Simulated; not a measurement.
# Be2Zn3Te5: from a guess to a relaxed structure, part 4 of 4

Where does this trial cell of Be2Zn3Te5 go when cell and atoms are let free?

DFT PBE, scalar-relativistic, plane waves, PAW. The steps go on from the part before.

## Step 5: Variant: mixing.algorithm msr1, mixing.beta 0.2

The input, input.yaml:

```yaml
crystal:
  lattice:
    - [-1.9902022025, 1.9902022025, 14.0479310814]
    - [1.9902022025, -1.9902022025, 14.0479310814]
    - [1.9902022025, 1.9902022025, -14.0479310814]
  atoms:
    - { symbol: Be, position: [0.9009954874, 0.9009954874, 0.0] }
    - { symbol: Be, position: [0.0990045126, 0.0990045126, 0.0] }
    - { symbol: Zn, position: [0.5, 0.5, 0.0] }
    - { symbol: Zn, position: [0.7002938638, 0.7002938638, 0.0] }
    - { symbol: Zn, position: [0.2997061362, 0.2997061362, 0.0] }
    - { symbol: Te, position: [0.0, 0.0, 0.0] }
    - { symbol: Te, position: [0.5978757536, 0.5978757536, 0.0] }
    - { symbol: Te, position: [0.1935188974, 0.1935188974, 0.0] }
    - { symbol: Te, position: [0.8064811026, 0.8064811026, 0.0] }
    - { symbol: Te, position: [0.4021242464, 0.4021242464, 0.0] }
basis:
  ecutwfc: 420
kpoints:
  mp_grid: { grid: [14, 14, 14] }
hamiltonian:
  xc: pbe
scf:
  occupations: { method: gaussian, width: 0.1 }
  mixing: { algorithm: msr1, beta: 0.2 }
output:
  forces: true
  eigenvalues: true
  stress: true
```

Launch:

```console
$ dft run input.yaml --threads 4 --pin off --max-ram 8192MiB --backend cpu --events-out ev --progress --plain --runs-dir out
```

What it wrote, cut to the lines that bear on the results:

```text
Warning: RAYON_NUM_THREADS=4 ignored (pool sized by the plan → 4); use --threads N
[...]
Pseudopotentials: kind: paw
Pseudopotential: Be, paw, valence charge 2, recommended cutoff 420 eV (normal), Be.paw
Pseudopotential: Zn, paw, valence charge 12, recommended cutoff 420 eV (normal), Zn.paw
Pseudopotential: Te, paw, valence charge 16, recommended cutoff 420 eV (normal), Te.paw
Functional definition: PBE
[...]
Crystal: 10 atoms, lattice volume = 222.570 Å³
[...]
  atom   5  Zn    -0.00000000     0.00000000    -0.00640628
  atom   6  Te     0.00000000    -0.00000000     0.00000000
  atom   7  Te    -0.00000000     0.00000000     0.00206109
  atom   8  Te     0.00000000     0.00000000    -0.00356927
[...]
--- Stress (GPa, compression-positive) ---
        0.001549       0.000000       0.000000
        0.000000       0.001549      -0.000000
        0.000000       0.000000       0.008071
  P = ⅓ Tr σ = 0.0037 GPa (0.037 kbar)
--- Band table (eV; the first three rows and the last of 244) ---
[...]
```

Wall time 60 s (4 threads of Arm Neoverse V1, shared host); peak memory 2.4 GiB.

```csv
run,ending,energy change,pressure (GPa),gap (eV),force (eV/Å),cycles,time
step 4,converged,0,0.0,0.00,0.01,-,5.6 min
variant,converged,0.0 meV/atom,0.0,0.00,0.01,11,60 s
```

Same state: the changed mixing leaves the energy within 0.5 meV/atom.

## Step 6: Results

This closing draws on all 4 parts. Changes of volume or cell count from the first structure of part 1.

| quantity | value |
| --- | --- |
| symmetry at the end (tolerance 0.05 Å) | space group I4/mmm (No. 139) |
| conventional cell | a = 3.980 Å, b = 3.980 Å, c = 28.096 Å, α = 90.00°, β = 90.00°, γ = 90.00° |
| volume | 22.26 Å³/atom |
| energy over the elements | -0.01 eV/atom |
| gap on the mesh | none (metal) |

In words: The space group I4/mmm (No. 139) is kept, and the volume per atom shrinks by 3.8 % from the first guess. The formation energy of this structure is too near zero to say whether it is bound against the elements. No finished test with a distortion of lower symmetry is shown, so the end may be a saddle point. The runs treat Te without spin-orbit coupling.
